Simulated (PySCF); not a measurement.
# [Ra(H2O)4]2+: other functionals and bases at one geometry

How far do other levels of theory move the description of [Ra(H2O)4]2+, and what does each cost? It is a constructed species; whether it can be made isn't addressed.

Program: PySCF 2.14.0. Level of theory: several levels, as the steps say, no spin–orbit coupling. These are calculated values, not measurements.

2 further runs of the same task are left out: 2 for a known fault of the program.

## (1) The system as given

13 atoms, charge 2, spin multiplicity 1.

Bond lengths: Ra1–O2 2.753 Å, Ra1–O5 2.753 Å, Ra1–O8 2.753 Å, Ra1–O11 2.753 Å, O2–H3 0.970 Å, O2–H4 0.970 Å, O5–H6 0.970 Å, O5–H7 0.970 Å, O8–H9 0.970 Å, O8–H10 0.970 Å, O11–H12 0.970 Å, O11–H13 0.970 Å. Angles: O2–Ra1–O5 111.7°, O2–Ra1–O8 105.0°, O2–Ra1–O11 111.7°, O5–Ra1–O8 111.7°, O5–Ra1–O11 105.0°, O8–Ra1–O11 111.7°, Ra1–O2–H3 128.3°, Ra1–O2–H4 128.4°, H3–O2–H4 103.3°, Ra1–O5–H6 128.4°, Ra1–O5–H7 128.3°, H6–O5–H7 103.4°, Ra1–O8–H9 128.4°, Ra1–O8–H10 128.3°, H9–O8–H10 103.3°, Ra1–O11–H12 128.3°, Ra1–O11–H13 128.4°, H12–O11–H13 103.4°.

As a file:

| atom | x (Å) | y (Å) | z (Å) |
| --- | --- | --- | --- |
| Ra1 | 0.0000 | 0.0000 | 0.0000 |
| O2 | 1.6755 | 1.5728 | 1.5165 |
| H3 | 2.4674 | 1.3067 | 2.0088 |
| H4 | 1.6230 | 2.5276 | 1.6776 |
| O5 | -1.6757 | -1.5164 | 1.5727 |
| H6 | -1.6218 | -1.6785 | 2.5279 |
| H7 | -2.4684 | -2.0080 | 1.3064 |
| O8 | 1.6755 | -1.5728 | -1.5165 |
| H9 | 1.6230 | -2.5276 | -1.6776 |
| H10 | 2.4674 | -1.3067 | -2.0088 |
| O11 | -1.6757 | 1.5164 | -1.5727 |
| H12 | -2.4684 | 2.0080 | -1.3064 |
| H13 | -1.6218 | 1.6785 | -2.5279 |

Formal oxidation states: Ra +2. An earlier session relaxed this geometry at PBE0, Ra CRENBL with ECP78, O def2-SVP, H def2-SVP (singlet, point group S4).

At PBE0 on the finer grid: E = -328.865737 Eh, HOMO -17.49 eV, LUMO -8.17 eV, Mulliken charge on Ra1 +1.45 e, largest force component 0.019 eV/Å. 

Levels to run: CAM-B3LYP; BP86; TPSS; TPSSh; PBE0, TZVP; PBE0, x2c-SVP. Hardware: 4 threads of Arm Neoverse V1, shared host.

## (2) CAM-B3LYP

run.py (the lines that set the calculation)

```python
mol = gto.M(atom='''
Ra    -0.00002     0.00000     0.00000
O      1.67549     1.57278     1.51650
H      2.46740     1.30669     2.00876
H      1.62303     2.52758     1.67757
O     -1.67568    -1.51640     1.57272
H     -1.62180    -1.67854     2.52792
H     -2.46843    -2.00803     1.30642
O      1.67549    -1.57278    -1.51650
H      1.62303    -2.52758    -1.67757
H      2.46740    -1.30669    -2.00876
O     -1.67568     1.51640    -1.57272
H     -2.46843     2.00803    -1.30642
H     -1.62180     1.67854    -2.52792''',
    basis={'Ra': 'CRENBL', 'O': 'def2-SVP', 'H': 'def2-SVP'},
    ecp={'Ra': 'CRENBL'},
    charge=2, spin=0)
mf = dft.RKS(mol, xc='CAMB3LYP')
mf.grids.atom_grid = (75, 302)
mf = mf.density_fit()  # fitting sets: Ra AutoAux, O def2-universal-JKFIT, H def2-universal-JKFIT
mf.conv_tol = 1e-08; mf.max_cycle = 55
mf.kernel(dm0)  # dm0: the density of the relaxed state
```

On the command line:

```console
$ OMP_NUM_THREADS=4 python run.py
```

What it wrote:

```text
init E= -329.050327021825
  HOMO = -0.699570952871514  LUMO = -0.276792952560353  gap/eV = 11.50438
cycle= 1 E= -329.051675645462  delta_E= -0.00135  |g|= 0.0318  |ddm|= 0.535
  HOMO = -0.694067382367916  LUMO = -0.276521915817138  gap/eV = 11.36199
cycle= 2 E= -329.051625481428  delta_E= 5.02e-05  |g|= 0.0375  |ddm|= 0.0783
  HOMO = -0.698322381637433  LUMO = -0.277139342219815  gap/eV = 11.46097
cycle= 3 E= -329.05186911879  delta_E= -0.000244  |g|= 0.000693  |ddm|= 0.0326
  HOMO = -0.698427811935751  LUMO = -0.277211280959957  gap/eV = 11.46189
cycle= 4 E= -329.051869342566  delta_E= -2.24e-07  |g|= 0.000157  |ddm|= 0.00297
  HOMO = -0.698433282926446  LUMO = -0.277202891437256  gap/eV = 11.46226
cycle= 5 E= -329.051869350484  delta_E= -7.92e-09  |g|= 3.2e-05  |ddm|= 0.000272
  HOMO = -0.698424641577619  LUMO = -0.27720121245866  gap/eV = 11.46207
Extra cycle  E= -329.051869350767  delta_E= -2.83e-10  |g|= 2.52e-05  |ddm|= 0.000128
converged SCF energy = -329.051869350767
```

It took 6.1 s on 4 threads of Arm Neoverse V1, shared host.

Result: E = -329.051869 Eh, HOMO -19.01 eV, LUMO -7.54 eV, Mulliken charge on Ra1 +1.43 e, largest force component 0.140 eV/Å. 

## (3) BP86

run.py (the lines that set the calculation): that of step 2 with these lines changed.

```diff
@@ -17,3 +17,3 @@
     charge=2, spin=0)
-mf = dft.RKS(mol, xc='CAMB3LYP')
+mf = dft.RKS(mol, xc='B88,P86')
 mf.grids.atom_grid = (75, 302)
```

On the command line:

```console
$ OMP_NUM_THREADS=4 python run.py
```

What it wrote:

```text
init E= -329.227891543618
  HOMO = -0.570880516048345  LUMO = -0.317737881033164  gap/eV = 6.88836
cycle= 1 E= -329.230540107329  delta_E= -0.00265  |g|= 0.0258  |ddm|= 0.72
  HOMO = -0.578835978184505  LUMO = -0.319131220654302  gap/eV = 7.06693
cycle= 2 E= -329.230264464884  delta_E= 0.000276  |g|= 0.0483  |ddm|= 0.162
  HOMO = -0.575190694094564  LUMO = -0.318714708967036  gap/eV = 6.97907
cycle= 3 E= -329.230694160932  delta_E= -0.00043  |g|= 0.00221  |ddm|= 0.066
  HOMO = -0.575160661315973  LUMO = -0.318891334010178  gap/eV = 6.97344
cycle= 4 E= -329.230695850009  delta_E= -1.69e-06  |g|= 0.000468  |ddm|= 0.0129
  HOMO = -0.575103056706663  LUMO = -0.31886127172773  gap/eV = 6.97269
cycle= 5 E= -329.230695892274  delta_E= -4.23e-08  |g|= 3.72e-05  |ddm|= 0.000604
  HOMO = -0.575102821930892  LUMO = -0.318860079126232  gap/eV = 6.97272
cycle= 6 E= -329.230695892492  delta_E= -2.18e-10  |g|= 1.43e-05  |ddm|= 0.000107
  HOMO = -0.575100149330967  LUMO = -0.318860165911577  gap/eV = 6.97265
Extra cycle  E= -329.2306958924  delta_E= 9.24e-11  |g|= 2.67e-05  |ddm|= 3.74e-05
converged SCF energy = -329.2306958924
```

It took 4.8 s on 4 threads of Arm Neoverse V1, shared host.

Read off: E = -329.230696 Eh, HOMO -15.65 eV, LUMO -8.68 eV, Mulliken charge on Ra1 +1.37 e, largest force component 0.578 eV/Å. 

## (4) TPSS

run.py (the lines that set the calculation): that of step 3 with these lines changed.

```diff
@@ -17,3 +17,3 @@
     charge=2, spin=0)
-mf = dft.RKS(mol, xc='B88,P86')
+mf = dft.RKS(mol, xc='TPSS')
 mf.grids.atom_grid = (75, 302)
```

On the command line:

```console
$ OMP_NUM_THREADS=4 python run.py
```

What it wrote:

```text
init E= -329.201350962313
  HOMO = -0.573577776878647  LUMO = -0.317686947008404  gap/eV = 6.96314
cycle= 1 E= -329.2031432148  delta_E= -0.00179  |g|= 0.00825  |ddm|= 0.793
  HOMO = -0.576800596408381  LUMO = -0.318629810044122  gap/eV = 7.02518
cycle= 2 E= -329.203139632962  delta_E= 3.58e-06  |g|= 0.0109  |ddm|= 0.057
  HOMO = -0.575775329645127  LUMO = -0.318576972148588  gap/eV = 6.99872
cycle= 3 E= -329.203162265823  delta_E= -2.26e-05  |g|= 0.00201  |ddm|= 0.0188
  HOMO = -0.575918802319952  LUMO = -0.318663638160739  gap/eV = 7.00027
cycle= 4 E= -329.203163034059  delta_E= -7.68e-07  |g|= 0.000277  |ddm|= 0.00527
  HOMO = -0.575886979895666  LUMO = -0.318637909336143  gap/eV = 7.00010
cycle= 5 E= -329.203163051479  delta_E= -1.74e-08  |g|= 2.58e-05  |ddm|= 0.000602
  HOMO = -0.575888125372627  LUMO = -0.318638583334234  gap/eV = 7.00012
cycle= 6 E= -329.203163051608  delta_E= -1.28e-10  |g|= 5.47e-06  |ddm|= 0.000101
  HOMO = -0.575888320896262  LUMO = -0.318638999053142  gap/eV = 7.00011
Extra cycle  E= -329.203163051598  delta_E= 9.44e-12  |g|= 8.7e-06  |ddm|= 1.57e-05
converged SCF energy = -329.203163051598
```

Run time: 8 s. Hardware: 4 threads of Arm Neoverse V1, shared host.

It gives: E = -329.203163 Eh, HOMO -15.67 eV, LUMO -8.67 eV, Mulliken charge on Ra1 +1.40 e, largest force component 0.490 eV/Å. 

## (5) TPSSh

run.py (the lines that set the calculation): that of step 4 with these lines changed.

```diff
@@ -17,3 +17,3 @@
     charge=2, spin=0)
-mf = dft.RKS(mol, xc='TPSS')
+mf = dft.RKS(mol, xc='TPSSH')
 mf.grids.atom_grid = (75, 302)
```

On the command line:

```console
$ OMP_NUM_THREADS=4 python run.py
```

What it wrote:

```text
init E= -329.171565190174
  HOMO = -0.603499968513463  LUMO = -0.308366184064468  gap/eV = 8.03100
cycle= 1 E= -329.172248459384  delta_E= -0.000683  |g|= 0.00613  |ddm|= 0.547
  HOMO = -0.603323003470459  LUMO = -0.30861060543743  gap/eV = 8.01953
cycle= 2 E= -329.17224546847  delta_E= 2.99e-06  |g|= 0.00753  |ddm|= 0.0257
  HOMO = -0.604083339661586  LUMO = -0.30876622351645  gap/eV = 8.03599
cycle= 3 E= -329.172255407034  delta_E= -9.94e-06  |g|= 0.00101  |ddm|= 0.0086
  HOMO = -0.603991369467128  LUMO = -0.308781454469965  gap/eV = 8.03307
cycle= 4 E= -329.17225560979  delta_E= -2.03e-07  |g|= 0.000131  |ddm|= 0.0027
  HOMO = -0.603995093557753  LUMO = -0.308772186728813  gap/eV = 8.03342
cycle= 5 E= -329.172255613987  delta_E= -4.2e-09  |g|= 1.21e-05  |ddm|= 0.000466
  HOMO = -0.603996659217972  LUMO = -0.308773398108311  gap/eV = 8.03343
Extra cycle  E= -329.172255613991  delta_E= -3.41e-12  |g|= 1.2e-05  |ddm|= 4.31e-05
converged SCF energy = -329.172255613991
```

Wall time 7.8 s (4 threads of Arm Neoverse V1, shared host).

Read off: E = -329.172256 Eh, HOMO -16.44 eV, LUMO -8.40 eV, Mulliken charge on Ra1 +1.43 e, largest force component 0.287 eV/Å. 

## (6) PBE0, TZVP

Basis: Ra CRENBL with ECP78, O def2-TZVP, H def2-TZVP. 

run.py (the lines that set the calculation): that of step 5 with these lines changed.

```diff
@@ -14,6 +14,6 @@
 H     -1.62180     1.67854    -2.52792''',
-    basis={'Ra': 'CRENBL', 'O': 'def2-SVP', 'H': 'def2-SVP'},
+    basis={'Ra': 'CRENBL', 'O': 'def2-TZVP', 'H': 'def2-TZVP'},
     ecp={'Ra': 'CRENBL'},
     charge=2, spin=0)
-mf = dft.RKS(mol, xc='TPSSH')
+mf = dft.RKS(mol, xc='PBE0')
 mf.grids.atom_grid = (75, 302)
@@ -21,2 +21,2 @@
 mf.conv_tol = 1e-08; mf.max_cycle = 55
-mf.kernel(dm0)  # dm0: the density of the relaxed state
+mf.kernel(dm0)  # dm0: free metal ions and neutral atoms
```

On the command line:

```console
$ OMP_NUM_THREADS=4 python run.py
```

What it wrote:

```text
init E= -328.758298095633
  HOMO = -0.804502622304839  LUMO = -0.400926680099192  gap/eV = 10.98186
cycle= 1 E= -328.830517521588  delta_E= -0.0722  |g|= 1.49  |ddm|= 2.12
  HOMO = -0.471983268217349  LUMO = -0.264011397143484  gap/eV = 5.65920
cycle= 2 E= -328.42199361343  delta_E= 0.409  |g|= 2.14  |ddm|= 1.86
  HOMO = -0.658809444278351  LUMO = -0.301535811992131  gap/eV = 9.72191
cycle= 3 E= -329.229683348855  delta_E= -0.808  |g|= 0.115  |ddm|= 1.17
  HOMO = -0.651368276763365  LUMO = -0.305512758930982  gap/eV = 9.41121
cycle= 4 E= -329.232173033523  delta_E= -0.00249  |g|= 0.0127  |ddm|= 0.167
  HOMO = -0.651163288152151  LUMO = -0.304635308549444  gap/eV = 9.42951
cycle= 5 E= -329.232200570517  delta_E= -2.75e-05  |g|= 0.00148  |ddm|= 0.0152
  HOMO = -0.651297816052025  LUMO = -0.304650986407196  gap/eV = 9.43274
cycle= 6 E= -329.232200933307  delta_E= -3.63e-07  |g|= 0.000538  |ddm|= 0.0015
  HOMO = -0.651357197337668  LUMO = -0.30465273860142  gap/eV = 9.43431
cycle= 7 E= -329.232200978729  delta_E= -4.54e-08  |g|= 0.000119  |ddm|= 0.000345
  HOMO = -0.651345210055576  LUMO = -0.304653555498052  gap/eV = 9.43396
cycle= 8 E= -329.23220098118  delta_E= -2.45e-09  |g|= 6.07e-06  |ddm|= 0.000145
  HOMO = -0.651344512084153  LUMO = -0.304652763414076  gap/eV = 9.43396
Extra cycle  E= -329.232200981184  delta_E= -4.32e-12  |g|= 4.17e-06  |ddm|= 3.21e-05
converged SCF energy = -329.232200981184
```

Run time: 20 s. Hardware: 4 threads of Arm Neoverse V1, shared host.

Read off: E = -329.232201 Eh, HOMO -17.72 eV, LUMO -8.29 eV, Mulliken charge on Ra1 +1.73 e, largest force component 0.274 eV/Å. 

## (7) PBE0, x2c-SVP

Basis: Ra cc-pVDZ-X2C, O x2c-SVPall, H x2c-SVPall. All electrons are treated, with the spin-free X2C Hamiltonian.

run.py (the lines that set the calculation): that of step 6 with these lines changed.

```diff
@@ -14,8 +14,9 @@
 H     -1.62180     1.67854    -2.52792''',
-    basis={'Ra': 'CRENBL', 'O': 'def2-TZVP', 'H': 'def2-TZVP'},
-    ecp={'Ra': 'CRENBL'},
+    basis={'Ra': 'cc-pVDZ-X2C', 'O': 'x2c-SVPall', 'H': 'x2c-SVPall'},
+    nucmod='G',
     charge=2, spin=0)
 mf = dft.RKS(mol, xc='PBE0')
-mf.grids.atom_grid = (75, 302)
-mf = mf.density_fit()  # fitting sets: Ra AutoAux, O def2-universal-JKFIT, H def2-universal-JKFIT
+mf.grids.atom_grid = (99, 590)
+mf = mf.density_fit()  # fitting sets: Ra AutoAux, O AutoAux, H AutoAux
+mf = mf.sfx2c1e()
 mf.conv_tol = 1e-08; mf.max_cycle = 55
```

On the command line:

```console
$ OMP_NUM_THREADS=4 python run.py
```

What it wrote:

```text
init E= -25283.3201758575
  HOMO = -0.795951009493891  LUMO = -0.403862653324259  gap/eV = 10.66927
cycle= 1 E= -25283.0952461574  delta_E= 0.225  |g|= 1.41  |ddm|= 2.93
  HOMO = -0.468768857238547  LUMO = -0.263732776880136  gap/eV = 5.57932
cycle= 2 E= -25282.7794949971  delta_E= 0.316  |g|= 1.92  |ddm|= 2.72
  HOMO = -0.65190796475911  LUMO = -0.299551237881315  gap/eV = 9.58811
cycle= 3 E= -25283.4648672429  delta_E= -0.685  |g|= 0.101  |ddm|= 1.82
  HOMO = -0.643964278823262  LUMO = -0.304098247227335  gap/eV = 9.24823
cycle= 4 E= -25283.4668414639  delta_E= -0.00197  |g|= 0.00699  |ddm|= 0.125
  HOMO = -0.643762653795842  LUMO = -0.303805845425123  gap/eV = 9.25070
cycle= 5 E= -25283.4668503246  delta_E= -8.86e-06  |g|= 0.00107  |ddm|= 0.00676
  HOMO = -0.643834163538985  LUMO = -0.303800123842238  gap/eV = 9.25280
cycle= 6 E= -25283.4668505163  delta_E= -1.92e-07  |g|= 0.000479  |ddm|= 0.00163
  HOMO = -0.643896473391841  LUMO = -0.30380561304291  gap/eV = 9.25434
cycle= 7 E= -25283.4668505566  delta_E= -4.03e-08  |g|= 8.88e-05  |ddm|= 0.000438
  HOMO = -0.643891755800656  LUMO = -0.303810399973788  gap/eV = 9.25409
cycle= 8 E= -25283.4668505581  delta_E= -1.48e-09  |g|= 4.17e-06  |ddm|= 0.000113
  HOMO = -0.643891172833528  LUMO = -0.303809793416339  gap/eV = 9.25409
Extra cycle  E= -25283.4668505581  delta_E= -2.55e-11  |g|= 3.48e-06  |ddm|= 8.74e-06
converged SCF energy = -25283.4668505581
```

Wall time 43 s (4 threads of Arm Neoverse V1, shared host).

Result: E = -25283.466851 Eh, HOMO -17.52 eV, LUMO -8.27 eV, Mulliken charge on Ra1 +1.38 e, largest force component 0.053 eV/Å. 

## (8) Results

| level | state | HOMO (eV) | gap (eV) | charge on Ra1 (e) | dipole (D) | largest force (eV/Å) | basis functions | time |
| --- | --- | --- | --- | --- | --- | --- | --- | --- |
| PBE0 (relaxed here) | singlet | -17.49 | 9.31 | 1.45 | 0.00 | 0.02 | 136 | 18 s |
| CAM-B3LYP | singlet | -19.01 | 11.46 | 1.43 | 0.00 | 0.14 | 136 | 6.1 s |
| BP86 | singlet | -15.65 | 6.97 | 1.37 | 0.00 | 0.58 | 136 | 4.8 s |
| TPSS | singlet | -15.67 | 7.00 | 1.40 | 0.00 | 0.49 | 136 | 8 s |
| TPSSh | singlet | -16.44 | 8.03 | 1.43 | 0.00 | 0.29 | 136 | 7.8 s |
| PBE0, TZVP | singlet | -17.72 | 9.43 | 1.73 | 0.00 | 0.27 | 212 | 20 s |
| PBE0, x2c-SVP | singlet | -17.52 | 9.25 | 1.38 | 0.00 | 0.05 | 157 | 43 s |

Times are on 4 threads of Arm Neoverse V1, shared host; the first row also made further properties. The dipole of a charged species depends on the origin, so these sizes hold for this origin alone.

In one basis the HOMO–LUMO gap runs from 6.97 eV (BP86) to 11.46 eV (CAM-B3LYP). The largest leftover force, 0.58 eV/Å with BP86, stands at a geometry relaxed at another level. The Mulliken charge on Ra spans +1.37 to +1.73 e over the levels. Total energies of different levels can't be compared. Spin–orbit coupling is left out throughout.
